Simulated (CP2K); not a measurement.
**AlClOF (SMILES [O][Al]([F])[Cl]) at UPBE/TZV2P-MOLOPT-PBE-GTH (core potential)**

Aim: the vertical doublet–quartet gap of AlClOF at UPBE/TZV2P-MOLOPT-PBE-GTH (core potential), from 2 runs. 

The results are computed with CP2K 2026.2.

1 further run of the same task is left out (set aside as unsound or not needed).

### 1 The system as given

AlClOF has 4 atoms, charge 0, and is taken as a doublet. SMILES: `[O][Al]([F])[Cl]`. Geometry: relaxed at PBE0-D4/def2-TZVP.

Bond lengths: O1–Al2 1.724 Å, Al2–F3 1.632 Å, Al2–Cl4 2.063 Å. Angles: O1–Al2–F3 118.6°, O1–Al2–Cl4 118.4°, F3–Al2–Cl4 122.9°.

### 2 The energy at UPBE/TZV2P-MOLOPT-PBE-GTH (core potential)

qs.inp reads:

```
&GLOBAL
    PROJECT_NAME qs
    RUN_TYPE ENERGY
    PRINT_LEVEL MEDIUM
&END
&FORCE_EVAL
    METHOD QS
    &DFT
        BASIS_SET_FILE_NAME BASIS_MOLOPT_UZH
        POTENTIAL_FILE_NAME POTENTIAL_UZH
        MULTIPLICITY 2
        SPIN_POLARIZED T
        # Quickstep
        &QS
            METHOD GPW
            EPS_DEFAULT 1.0E-10
        &END
        # plane-wave cutoff in Ry
        &MGRID
            CUTOFF 400
            REL_CUTOFF 50
            NGRIDS 4
        &END
        # isolated system
        &POISSON
            PERIODIC NONE
            POISSON_SOLVER MULTIPOLE
        &END
        &SCF
            SCF_GUESS ATOMIC
            EPS_SCF 1.0E-05
            MAX_SCF 40
            &OT
                MINIMIZER DIIS
                PRECONDITIONER FULL_ALL
            &END
            &OUTER_SCF
                EPS_SCF 1.0E-05
                MAX_SCF 2
            &END
        &END
        # functional
        &XC
            &XC_FUNCTIONAL PBE
            &END
        &END
        &PRINT
            &MOMENTS
                PERIODIC F
                REFERENCE COM
                MAX_MOMENT 1
            &END
            &MO_CUBES
                NLUMO 2
                NHOMO -1
                WRITE_CUBE F
            &END
            &HIRSHFELD OFF
            &END
        &END
    &END
    # atoms, cell and kinds
    &SUBSYS
        &CELL
            ABC 9.3 9.8 9.3
            PERIODIC NONE
        &END
        &COORD
            O      5.785500     5.770100     5.788850
            Al     4.854100     5.083200     4.510750
            F      5.070300     3.507200     4.145150
            Cl     3.514500     6.292800     3.511150
        &END
        &KIND O
            BASIS_SET TZV2P-MOLOPT-PBE-GTH-q6
            POTENTIAL GTH-PBE-q6
        &END
        &KIND Al
            BASIS_SET TZV2P-MOLOPT-PBE-GTH-q3
            POTENTIAL GTH-PBE-q3
        &END
        &KIND F
            BASIS_SET TZV2P-MOLOPT-PBE-GTH-q7
            POTENTIAL GTH-PBE-q7
        &END
        &KIND Cl
            BASIS_SET TZV2P-MOLOPT-PBE-GTH-q7
            POTENTIAL GTH-PBE-q7
        &END
    &END
&END
```

On the command line:

```bash
$ OMP_NUM_THREADS=1 cp2k.psmp -i qs.inp -o qs.out
```

The program printed, shortened:

```text
CP2K| version string:                                       CP2K version 2026.2
[...]
 GLOBAL| Method name                                                        CP2K
[...]
 GLOBAL| Run type                                                         ENERGY
[...]
 DFT| Spin unrestricted (spin-polarized) Kohn-Sham calculation               UKS
 DFT| Multiplicity                                                             2
[...]
 DFT| Charge                                                                   0
[...]
 FUNCTIONAL| PBE:
 QS| Method:                                                                 GPW
[...]
 QS| Density cutoff [a.u.]:                                                200.0
[...]
 QS| Relative density cutoff [a.u.]:                                        25.0
[...]
                             - Atoms:                                          4
[...]
                             - Spherical basis functions:                    116
[...]
 Number of electrons:                                                         12
[...]
     1 OT DIIS     0.15E+00    1.4     0.05362778       -56.3946541373 -5.64E+01
[...]
    24 OT DIIS     0.15E+00    1.5     0.00000914       -57.3834168283 -1.54E-07
  *** SCF run converged in    24 steps ***
[...]
  Overlap energy of the core charge distribution:               0.00000000612486
  Self energy of the core charge distribution:               -145.23839723927395
  Core Hamiltonian energy:                                     38.81987986299241
  Hartree energy:                                              60.89801264969627
  Exchange-correlation energy:                                -11.86291210780849
  Total energy:                                               -57.38341682826892
[...]
                     Mulliken Population Analysis
 #  Atom  Element  Kind  Atomic population (alpha,beta) Net charge  Spin moment
       1     O        1         3.687092     2.744490    -0.431581     0.942602
       2     Al       2         0.905478     0.895051     1.199471     0.010427
       3     F        3         3.740816     3.729728    -0.470544     0.011087
       4     Cl       4         3.666614     3.630731    -0.297345     0.035884
 # Total charge and spin       12.000000    11.000000     0.000000     1.000000
[...]
  Dipole moment [Debye]
    X= -0.5257449E+00 Y=  0.1698989E+00 Z= -0.5220844E+00  Total=      0.7601615
[...]
 WARNING : did not converge in ot_eigensolver
 number of iterations          299  exceeded maximum
 current gradient / target gradient   2.4392758453946434E-004  /    1.0000000000000001E-005
[...]
 WARNING : did not converge in ot_eigensolver
 number of iterations          299  exceeded maximum
 current gradient / target gradient   2.9640351398217083E-004  /    1.0000000000000001E-005
[...]
 HOMO - LUMO gap [eV] :    1.349346
 ENERGY| Total FORCE_EVAL ( QS ) energy [hartree]            -57.383416828268921
[...]
```

Run time: 39 s. Hardware: 1 thread of Arm Neoverse V2, shared host; peak memory 0.92 GiB.

### 3 The quartet

molecule.xyz reads:

```xyz
4

O      0.993300     0.591700     1.294800
Al     0.061900    -0.095200     0.016700
F      0.278100    -1.671200    -0.348900
Cl    -1.277700     1.114400    -0.982900
```

calc.inp reads:

```
&GLOBAL
 PROJECT_NAME calc
 RUN_TYPE ENERGY
 PRINT_LEVEL MEDIUM
&END GLOBAL
&FORCE_EVAL
 METHOD QUICKSTEP
 &DFT
  BASIS_SET_FILE_NAME BASIS_MOLOPT_UZH
  POTENTIAL_FILE_NAME POTENTIAL_UZH
  MULTIPLICITY 4
  UKS T
  &QS
   METHOD GPW
   EPS_DEFAULT 1.0E-10
  &END QS
  &MGRID
   CUTOFF 400
   REL_CUTOFF 50
   NGRIDS 4
  &END MGRID
  &POISSON
   PERIODIC NONE
   POISSON_SOLVER MULTIPOLE
  &END POISSON
  &SCF
   SCF_GUESS ATOMIC
   EPS_SCF 1.0E-05
   MAX_SCF 40
   &OT
    MINIMIZER DIIS
    PRECONDITIONER FULL_ALL
   &END OT
   &OUTER_SCF
    EPS_SCF 1.0E-05
    MAX_SCF 2
   &END OUTER_SCF
  &END SCF
  &XC
   &XC_FUNCTIONAL PBE
   &END XC_FUNCTIONAL
  &END XC
  &PRINT
   &MOMENTS
    PERIODIC F
    REFERENCE COM
    MAX_MOMENT 1
   &END MOMENTS
   &MO_CUBES
    NLUMO 2
    NHOMO -1
    WRITE_CUBE F
   &END MO_CUBES
   &HIRSHFELD OFF
   &END HIRSHFELD
  &END PRINT
 &END DFT
 &SUBSYS
  &CELL
   ABC 9.3 9.8 9.3
   PERIODIC NONE
  &END CELL
  &TOPOLOGY
   COORD_FILE_NAME molecule.xyz
   COORD_FILE_FORMAT XYZ
   &CENTER_COORDINATES
   &END CENTER_COORDINATES
  &END TOPOLOGY
  &KIND O
   BASIS_SET TZV2P-MOLOPT-PBE-GTH-q6
   POTENTIAL GTH-PBE-q6
  &END KIND
  &KIND Al
   BASIS_SET TZV2P-MOLOPT-PBE-GTH-q3
   POTENTIAL GTH-PBE-q3
  &END KIND
  &KIND F
   BASIS_SET TZV2P-MOLOPT-PBE-GTH-q7
   POTENTIAL GTH-PBE-q7
  &END KIND
  &KIND Cl
   BASIS_SET TZV2P-MOLOPT-PBE-GTH-q7
   POTENTIAL GTH-PBE-q7
  &END KIND
 &END SUBSYS
&END FORCE_EVAL
```

On the command line:

```bash
$ OMP_NUM_THREADS=1 cp2k.psmp calc.inp > calc.out
```

The program printed, shortened:

```text
CP2K| version string:                                       CP2K version 2026.2
[...]
 GLOBAL| Method name                                                        CP2K
[...]
 GLOBAL| Run type                                                         ENERGY
[...]
 DFT| Spin unrestricted (spin-polarized) Kohn-Sham calculation               UKS
 DFT| Multiplicity                                                             4
[...]
 DFT| Charge                                                                   0
[...]
 FUNCTIONAL| PBE:
 QS| Method:                                                                 GPW
[...]
 QS| Density cutoff [a.u.]:                                                200.0
[...]
 QS| Relative density cutoff [a.u.]:                                        25.0
[...]
                             - Atoms:                                          4
[...]
                             - Spherical basis functions:                    116
[...]
 Number of electrons:                                                         13
[...]
     1 OT DIIS     0.15E+00    1.4     0.05124444       -56.1638744283 -5.62E+01
[...]
    16 OT SD       0.15E+00    1.5     0.00000548       -57.1706023245 -5.97E-07
  *** SCF run converged in    16 steps ***
[...]
  Overlap energy of the core charge distribution:               0.00000000612486
  Self energy of the core charge distribution:               -145.23839723927395
  Core Hamiltonian energy:                                     38.90033848877565
  Hartree energy:                                              60.94304293646801
  Exchange-correlation energy:                                -11.77558651655463
  Total energy:                                               -57.17060232446007
[...]
                     Mulliken Population Analysis
 #  Atom  Element  Kind  Atomic population (alpha,beta) Net charge  Spin moment
       1     O        1         3.667138     2.298800     0.034062     1.368338
       2     Al       2         1.972110     0.732155     0.295735     1.239956
       3     F        3         3.672618     3.650953    -0.323571     0.021665
       4     Cl       4         3.688134     3.318092    -0.006226     0.370042
 # Total charge and spin       13.000000    10.000000    -0.000000     3.000000
[...]
 HOMO - LUMO gap [eV] :    0.566898
 ENERGY| Total FORCE_EVAL ( QS ) energy [hartree]            -57.170602324460070
[...]
```

Wall time 88 s (1 thread of Arm Neoverse V2, shared host); peak memory 0.92 GiB.

### 4 Summary of results

Level: UPBE/TZV2P-MOLOPT-PBE-GTH (core potential).

| quantity | value |
| --- | --- |
| doublet: total energy | -57.38342 Eh |
| doublet: dipole moment | 0.76 D |
| doublet: HOMO energy (highest over α and β) | -7.88 eV |
| doublet: LUMO energy (lowest over α and β) | -6.53 eV |
| doublet: ⟨S²⟩ | 0.753 |
| quartet: total energy | -57.17060 Eh |
| quartet: dipole moment | 1.78 D |
| quartet: HOMO energy (highest over α and β) | -2.97 eV |
| quartet: ⟨S²⟩ | 3.757 |
| vertical energy of the quartet above the doublet | 5.791 eV |

In words: At this shape the quartet lies 5.79 eV (559 kJ/mol) above the doublet.
